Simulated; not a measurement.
# CsFe2As2 (I4/mmm): which magnetic order lies lowest

Which of a few magnetic orders of CsFe2As2 (I4/mmm) is lowest at one geometry?

Computed with an electronic-structure code (DFT PBE, scalar-relativistic, plane waves, PAW, unless a step's input says otherwise).

### Step 1. Starting point

It takes space group I4/mmm (No. 139, tetragonal). The conventional cell has a = 3.746 Å, b = 3.746 Å, c = 15.632 Å, α = 90.00°, β = 90.00°, γ = 90.00°. Cs (site symmetry 4/mmm) is surrounded by 8 As at 3.63 Å and 4 Cs at 3.75 Å. Fe (site symmetry -4m2) has 4 As at 2.35 Å and 4 Fe at 2.65 Å as nearest neighbours. As (site symmetry 4mm) is surrounded by 4 Fe at 2.35 Å.

Coordinates:

```
Cs Fe As
1.0
    -1.87322    1.87322    7.81585
     1.87322   -1.87322    7.81585
     1.87322    1.87322   -7.81585
Cs Fe As
1 2 2
Direct
  0.00000 0.00000 0.00000
  0.75000 0.25000 0.50000
  0.25000 0.75000 0.50000
  0.34110 0.34110 0.00000
  0.65890 0.65890 0.00000
```

This cell comes from an earlier session at PBE: 21.940 Å³/atom at -0.01 GPa, on a 6×6×6 mesh.

### Step 2. Antiferromagnetic, in the cell as typed

The input, input.yaml:

```yaml
crystal:
  lattice:
    - [-1.8732236042, 1.8732236042, 7.815851096]
    - [1.8732236042, -1.8732236042, 7.815851096]
    - [1.8732236042, 1.8732236042, -7.815851096]
  atoms:
    - { symbol: Cs, position: [0.0, 0.0, 0.0] }
    - { symbol: Fe, position: [0.75, 0.25, 0.5], spin: 2.5 }
    - { symbol: Fe, position: [0.25, 0.75, 0.5], spin: -2.5 }
    - { symbol: As, position: [0.3410982933, 0.3410982933, 0.0] }
    - { symbol: As, position: [0.6589017067, 0.6589017067, 0.0] }
basis:
  ecutwfc: 300
  ecutrho_ratio: 4
kpoints:
  mp_grid: { grid: [6, 6, 6] }
hamiltonian:
  xc: pbe
scf:
  occupations: { method: gaussian, width: 0.05 }
  lower_state_search: "off"
output:
  forces: true
  stress: true
  eigenvalues: true
  populations: true
magnetization:
  spin_polarized: true
```

Launch:

```
$ dft run input.yaml --threads 1 --pin off --max-ram 2560MiB --backend cpu --events-out ev --progress --plain --runs-dir out
```

The program printed:

```text
Warning: basis.ecutwfc = 300 eV is below the records' recommended 420 eV, and the density's cutoff is lower with it unless basis.ecutrho_ratio is high enough to keep the records' density cutoff: compare with a run at a higher cutoff
Warning: basis.ecutrho_ratio = 4 (ecutrho = 1200 eV) is below the records' recommended 1680 eV
Warning: RAYON_NUM_THREADS=1 ignored (pool sized by the plan → 1); use --threads N
basis.fft_grid_basis auto: the FFT boxes are laid along the combinations [[1, 0, 1], [0, 1, 1], [0, 0, 1]] of the cell's own vectors, 3.746, 3.746 and 8.253 Å long. The dense box has 24×24×48 points. Along the cell's own vectors, as sized, it would have 48×48×48, 4.00 times as many. Of the 8 symmetry operations that the crystal satisfies within crystal.symmetry.tolerance (time reversal apart; of a slab, those that keep its plane) the dense box along the cell's own vectors carries 8, and the one as laid loses 6 of those. basis.fft_grid_basis: typed keeps the cell's own vectors: state it where this run's energies or levels are differenced outside the engine with another run's, or held beside a run that keeps those vectors.
Engine: dft, x86_64-unknown-linux-gnu
Pseudopotentials: kind: paw
Pseudopotential: Cs, paw, valence charge 9, recommended cutoff 420 eV (normal), Cs.paw
Pseudopotential: Fe, paw, valence charge 16, recommended cutoff 420 eV (normal), Fe.paw
Pseudopotential: As, paw, valence charge 15, recommended cutoff 420 eV (normal), As.paw
Functional definition: PBE
  parameter kappa = 0.804
  parameter beta = 0.06672455060314922
  exchange = pbe_x(kappa = kappa, mu = beta*pi^2/3)
  correlation = pbe_c(beta = beta)
Crystal: 5 atoms, lattice volume = 109.702 Å³
Basis set: ecut = 300 eV, 1299 PW (Γ), FFT grids on a1+a3, a2+a3, a3, exchange–correlation on 48×48×96 points (8 copies of the dense FFT grid, shifted against one another)
Bands: 46, of which v1, the nominal top of the filled ones, is band 36 counted from 1 (35 counted from 0)
Symmetry: 8 space group operations
Space group: I-4m2 (ITA 119), of the structure as read, at distance tolerance 4.8e-5 Å
Magnetic group: BNS 139.538 (UNI 1198), of the structure as read, at distance tolerance 4.8e-5 Å
k-points: 30 of 216 (time reversal used)
Non-local potential: Cs, projectors of the file, l = 0: 3, l = 1: 2, l = 2: 2, l = 3: 2
Non-local potential: Fe, projectors of the file, l = 0: 3, l = 1: 2, l = 2: 3, l = 3: 1
Non-local potential: As, projectors of the file, l = 0: 2, l = 1: 2, l = 2: 3, l = 3: 1
PAW form: soft (Blöchl's): semilocal exchange-correlation on the pseudo side does not see the compensation charge
PAW one-centre angular grid: Cs, 194 points (default); XC on 64 Gauss nodes
PAW one-centre angular grid: Fe, 590 points (default); XC on 64 Gauss nodes
PAW one-centre angular grid: As, 590 points (default); XC on 64 Gauss nodes
Initial density: superposition of atomic densities (chi_scale 0.1, normalization cell, long waves kept (reshape's long-wave potential 0.12 eV rms))
Starting moments: Σ|m| = 5 μB on 2 of 5 sites
Starting magnetic order: antiferromagnet; an inversion exchanges its spin sublattices: spin-degenerate at every k-point
Initial wavefunctions: pseudopotential atomic-orbital guess
Functional: x = pbe(κ = 0.804, μ = 0.2195149727645171), c = pbe(β = 0.06672455060314922)
SCF iter   1: F=—  HF=-24345.577899 eV  |F-HF|=—  |Δ(HF+E_count)|=         —  Δρ=5.11e-2 (↑5.11e-2 ↓5.11e-2)  dr2=1.02e1  dr2_m=1.04e0  M=-0.000 μB ∫|m|=3.653 μB  β_m=0.30  ethr=3.10e-3  ⟨swp⟩=6.2  Hψ=9940  notcnv=0  defer=22
preconditioner: auto → Kerker (q_TF=auto, 2.537 Å⁻¹)  [metal: Δε(μ)=0.024 eV  Ē_g=8.133 eV  σ=0.050 eV  W_gap=0.27  n_scr=34 (ndim 8)  ℏωp=20.4 eV  f_vac=0.004  D(μ)=10.22/eV (n_scr^D=138)]
spin=Collinear: Kerker preconditioning applied to the charge; magnetization (m = ρ↑ − ρ↓) channel mixes plain (no charge-response kernel on spin).
SCF iter   2: F=—  HF=-24344.877420 eV  |F-HF|=—  |Δ(HF+E_count)|=   7.00e-1  Δρ=2.61e-2 (↑2.61e-2 ↓2.61e-2)  dr2=2.19e0  dr2_m=1.25e-1  M=-0.000 μB ∫|m|=4.277 μB  β_m=0.30  ethr=3.10e-3  ⟨swp⟩=2.1  Hψ=4281  notcnv=0  defer=238
SCF iter   3: F=—  HF=-24344.657110 eV  |F-HF|=—  |Δ(HF+E_count)|=   2.20e-1  Δρ=1.60e-2 (↑1.60e-2 ↓1.60e-2)  dr2=9.64e-1  dr2_m=1.24e-1  M=0.001 μB ∫|m|=4.094 μB  β_m=0.30  ethr=3.08e-3  ⟨swp⟩=2.0  Hψ=3398  notcnv=0  defer=244
SCF iter   4: F=—  HF=-24344.396474 eV  |F-HF|=—  |Δ(HF+E_count)|=   2.61e-1  Δρ=5.50e-3 (↑4.95e-3 ↓5.50e-3)  dr2=1.68e-1  dr2_m=1.60e-2  M=-0.035 μB ∫|m|=4.288 μB  β_m=0.30  ethr=1.36e-3  ⟨swp⟩=2.2  Hψ=4357  notcnv=0  defer=258
SCF iter   5: F=—  HF=-24344.398213 eV  |F-HF|=—  |Δ(HF+E_count)|=   1.74e-3  Δρ=1.80e-2 (↑1.64e-2 ↓1.80e-2)  dr2=1.06e0  dr2_m=1.10e-1  M=0.407 μB ∫|m|=4.317 μB  β_m=0.30  ethr=2.36e-4  ⟨swp⟩=3.0  Hψ=4739  notcnv=0  defer=258
SCF iter   6: F=—  HF=-24344.391008 eV  |F-HF|=—  |Δ(HF+E_count)|=   7.20e-3  Δρ=5.36e-3 (↑5.36e-3 ↓4.17e-3)  dr2=1.84e-1  dr2_m=8.41e-3  M=0.041 μB ∫|m|=4.326 μB  β_m=0.30  ethr=2.36e-4  ⟨swp⟩=2.0  Hψ=2971  notcnv=0  defer=258
SCF iter   7: F=—  HF=-24344.392729 eV  |F-HF|=—  |Δ(HF+E_count)|=   1.72e-3  Δρ=1.60e-2 (↑1.15e-2 ↓1.60e-2)  dr2=5.65e-1  dr2_m=8.25e-2  M=-0.268 μB ∫|m|=4.256 μB  β_m=0.30  ethr=2.36e-4  ⟨swp⟩=2.7  Hψ=4385  notcnv=0  defer=262
SCF iter   8: F=—  HF=-24344.379762 eV  |F-HF|=—  |Δ(HF+E_count)|=   1.30e-2  Δρ=2.71e-3 (↑2.64e-3 ↓2.71e-3)  dr2=8.68e-3  dr2_m=5.37e-3  M=-0.029 μB ∫|m|=4.249 μB  β_m=0.30  ethr=2.36e-4  ⟨swp⟩=2.0  Hψ=3181  notcnv=0  defer=268
SCF iter   9: F=—  HF=-24344.384628 eV  |F-HF|=—  |Δ(HF+E_count)|=   4.87e-3  Δρ=8.44e-3 (↑8.44e-3 ↓4.83e-3)  dr2=1.32e-1  dr2_m=2.13e-2  M=0.151 μB ∫|m|=4.229 μB  β_m=0.30  ethr=1.22e-5  ⟨swp⟩=2.0  Hψ=4434  notcnv=0  defer=268
Mixer restart at iter 9: flushing history
spin-set hold released at iteration 9 (site moments contracting): the magnetisation degrees of freedom join the quasi-Newton model from the next iteration; the mixer history was flushed
[... 5 lines left out ...]
SCF iter  15: F=—  HF=-24344.381228 eV  |F-HF|=—  |Δ(HF+E_count)|=   2.38e-4  Δρ=8.37e-4 (↑6.35e-4 ↓8.37e-4)  dr2=1.82e-3  dr2_m=2.17e-4  M=-0.022 μB ∫|m|=4.214 μB  β_m=0.56  ethr=3.08e-6  ⟨swp⟩=1.0  Hψ=2485  notcnv=0  defer=274
SCF iter  16: F=—  HF=-24344.381179 eV  |F-HF|=—  |Δ(HF+E_count)|=   4.95e-5  Δρ=2.96e-4 (↑1.09e-4 ↓2.96e-4)  dr2=1.68e-4  dr2_m=2.58e-5  M=-0.010 μB ∫|m|=4.207 μB  β_m=0.78  ethr=2.57e-6  ⟨swp⟩=1.0  Hψ=2484  notcnv=0  defer=274
SCF iter  17: F=—  HF=-24344.381175 eV  |F-HF|=—  |Δ(HF+E_count)|=   4.20e-6  Δρ=2.59e-4 (↑2.59e-4 ↓8.67e-5)  dr2=7.21e-5  dr2_m=2.19e-5  M=-0.003 μB ∫|m|=4.199 μB  β_m=0.89  ethr=2.36e-7  ⟨swp⟩=1.7  Hψ=2823  notcnv=0  defer=274
SCF iter  18: F=—  HF=-24344.381188 eV  |F-HF|=—  |Δ(HF+E_count)|=   1.37e-5  Δρ=4.40e-4 (↑3.76e-4 ↓4.40e-4)  dr2=4.87e-4  dr2_m=7.11e-5  M=0.004 μB ∫|m|=4.197 μB  β_m=0.89  ethr=1.02e-7  ⟨swp⟩=2.0  Hψ=3048  notcnv=0  defer=274
SCF iter  19: F=—  HF=-24344.381195 eV  |F-HF|=—  |Δ(HF+E_count)|=   6.85e-6  Δρ=5.64e-4 (↑5.64e-4 ↓3.80e-4)  dr2=7.04e-4  dr2_m=9.21e-5  M=0.007 μB ∫|m|=4.194 μB  β_m=0.70  ethr=1.02e-7  ⟨swp⟩=2.0  Hψ=2990  notcnv=0  defer=274
SCF iter  20: F=—  HF=-24344.381184 eV  |F-HF|=—  |Δ(HF+E_count)|=   1.10e-5  Δρ=2.74e-4 (↑2.74e-4 ↓2.24e-4)  dr2=1.83e-4  dr2_m=2.70e-5  M=0.003 μB ∫|m|=4.194 μB  β_m=0.85  ethr=1.02e-7  ⟨swp⟩=1.7  Hψ=2626  notcnv=0  defer=274
SCF iter  21: F=—  HF=-24344.381183 eV  |F-HF|=—  |Δ(HF+E_count)|=   9.19e-7  Δρ=2.01e-4 (↑2.01e-4 ↓1.85e-4)  dr2=1.11e-4  dr2_m=1.56e-5  M=0.003 μB ∫|m|=4.194 μB  β_m=0.81  ethr=1.02e-7  ⟨swp⟩=1.0  Hψ=2484  notcnv=0  defer=274
SCF iter  22: F=—  HF=-24344.381182 eV  |F-HF|=—  |Δ(HF+E_count)|=   1.53e-6  Δρ=3.83e-5 (↑1.63e-5 ↓3.83e-5)  dr2=3.03e-6  dr2_m=3.19e-7  M=0.000 μB ∫|m|=4.194 μB  β_m=0.90  ethr=1.02e-7  ⟨swp⟩=1.0  Hψ=2484  notcnv=0  defer=274
SCF iter  23: F=—  HF=-24344.381182 eV  |F-HF|=—  |Δ(HF+E_count)|=   5.44e-8  Δρ=1.26e-5 (↑5.42e-6 ↓1.26e-5)  dr2=4.97e-7  dr2_m=1.78e-8  M=0.000 μB ∫|m|=4.194 μB  β_m=0.91  ethr=4.27e-9  ⟨swp⟩=1.0  Hψ=2484  notcnv=0  defer=274
SCF iter  24: F=-24344.381182 eV  HF=-24344.381182 eV  |F-HF|=3.75e-8  |Δ(HF+E_count)|=   3.76e-8  Δρ=4.45e-6 (↑3.26e-6 ↓4.45e-6)  dr2=4.09e-8  dr2_m=8.24e-9  M=-0.000 μB ∫|m|=4.194 μB  ethr=1.41e-10  ⟨swp⟩=8.3  Hψ=10944  notcnv=0
SCF 1 converged in 24 iterations: F = -24344.381182 eV  dr2 = 4.09e-8
SCF converged after 24 iterations
Magnetization: -0.0000 μB (35.5000 up, 35.5000 down)
Absolute magnetization: 4.1981 μB (∫|ρ↑−ρ↓|, with the PAW one-centre terms)
Spin contamination: 1.5326 ħ² per cell (⟨S²⟩ above its minimum at these occupations)
Per-site moments (μB) at R_I (Å): [(1.5104650348095776e-8, 1.4979892605701508), (1.8591895054565137, 0.9706295567639533), (-1.8592183596413865, 0.9706295567639533), (-2.771467714871778e-7, 0.9706295567639539), (-2.7714677140936203e-7, 0.9706295567639533)]
Free energy (F): -24344.381182 eV
Harris-Foulkes:  -24344.381182 eV  (|F-HF|=3.75e-8)
Internal energy: -24344.369029 eV  (E = F + TS)
E sigma→0 (E₀):  -24344.375105 eV
Entropy (-TS):   -0.012153 eV (-2.431 meV/atom)
Fermi energy:    10.838222 eV
--- Per-component energies (eV) ---
  E_band       = -1121.913986
  E_kinetic    = 1057.237486
  E_local      = -14388.769171  (includes V_loc(G=0)·N_el)
  E_nonlocal   = -849.972512
  E_hartree    = 6923.201269
  E_xc         = -570.021206
  E_vxc        = -590.680260  (∫ρ·V_xc dr)
  E_paw        = -11490.143172  (= ΣΔE_a)
  E_vpaw       = -196.146750  (= ΣTr[D̂ρ^β])
  E_aug_tail   = 0.006469  (compensation charges beyond the density's cutoff)
  E_ewald      = -5025.908192
  E_smearing   = -0.012153  (= −TS)
  E_closure    = 0.000000  (closes the sum)
  Σ components = -24344.381182   (vs F -24344.381182, Δ=0.00e0)
--- Forces (eV/Å), atoms counted from 1 ---
  atom   1  Cs     0.00000000    -0.00000000    -0.00000000
  atom   2  Fe     0.00000000    -0.00000000    -0.00000000
  atom   3  Fe    -0.00000000     0.00000000    -0.00000000
  atom   4  As    -0.00000000     0.00000000     0.14540335
  atom   5  As     0.00000000    -0.00000000    -0.14540335
  max |Σ_I F_I| component: 5.55e-17 eV/Å
--- Stress (GPa, compression-positive) ---
        4.331141       0.000000       0.000000
        0.000000       4.331141       0.000000
        0.000000       0.000000       1.205020
  P = ⅓ Tr σ = 3.2891 GPa (32.891 kbar)
--- Band table (eV; the first three rows and the last of 60) ---
  k-point 0 ↑: bands = ["-77.1916", "-75.0640", "-43.2748", "-43.2748", "-43.1690", "-41.1746", "-41.1746", "-41.1283", "-24.4944", "-24.4894", "-24.4782", "-24.4777", "-24.4696", "-24.4696", "-24.4589", "-24.4589", "-24.4437", "-24.4429", "-11.8316", "-1.3279", "-0.5124", "1.8218", "2.0951", "2.0951", "6.0328", "6.8658", "7.4601", "7.4601", "8.0256", "8.9696", "8.9696", "9.1655", "10.6987", "10.7110", "11.0671", "11.0671", "11.6468", "12.1910", "13.0321", "13.4351", "13.9382", "13.9382", "14.5028", "16.2875", "16.6700", "16.9969"]
[... 3 lines left out ...]
--- Löwdin populations: 5 sites ---
  site symbol       q [e]    m [muB]
     0     Cs      8.2105    -0.0000
     1     Fe     15.5498     1.9334
     2     Fe     15.5499    -1.9334
     3     As     15.5792    -0.0000
     4     As     15.5792    -0.0000
  spilling = 0.007482 (of n_electrons = 71.000000)
```

It took 38 s on 1 thread of Intel Xeon Platinum 8488C (Sapphire Rapids), shared host; peak memory 0.46 GiB.

This gives: volume 21.940 Å³/atom, pressure 3.29 GPa, metallic, moments in the atoms' spheres Fe 1.86, -1.86 μB.

In this order, neighbours among magnetic atoms: 0 of 4 parallel, 4 of 4 parallel (shell by shell, nearest first).

(Continued in part 2 of 4.)
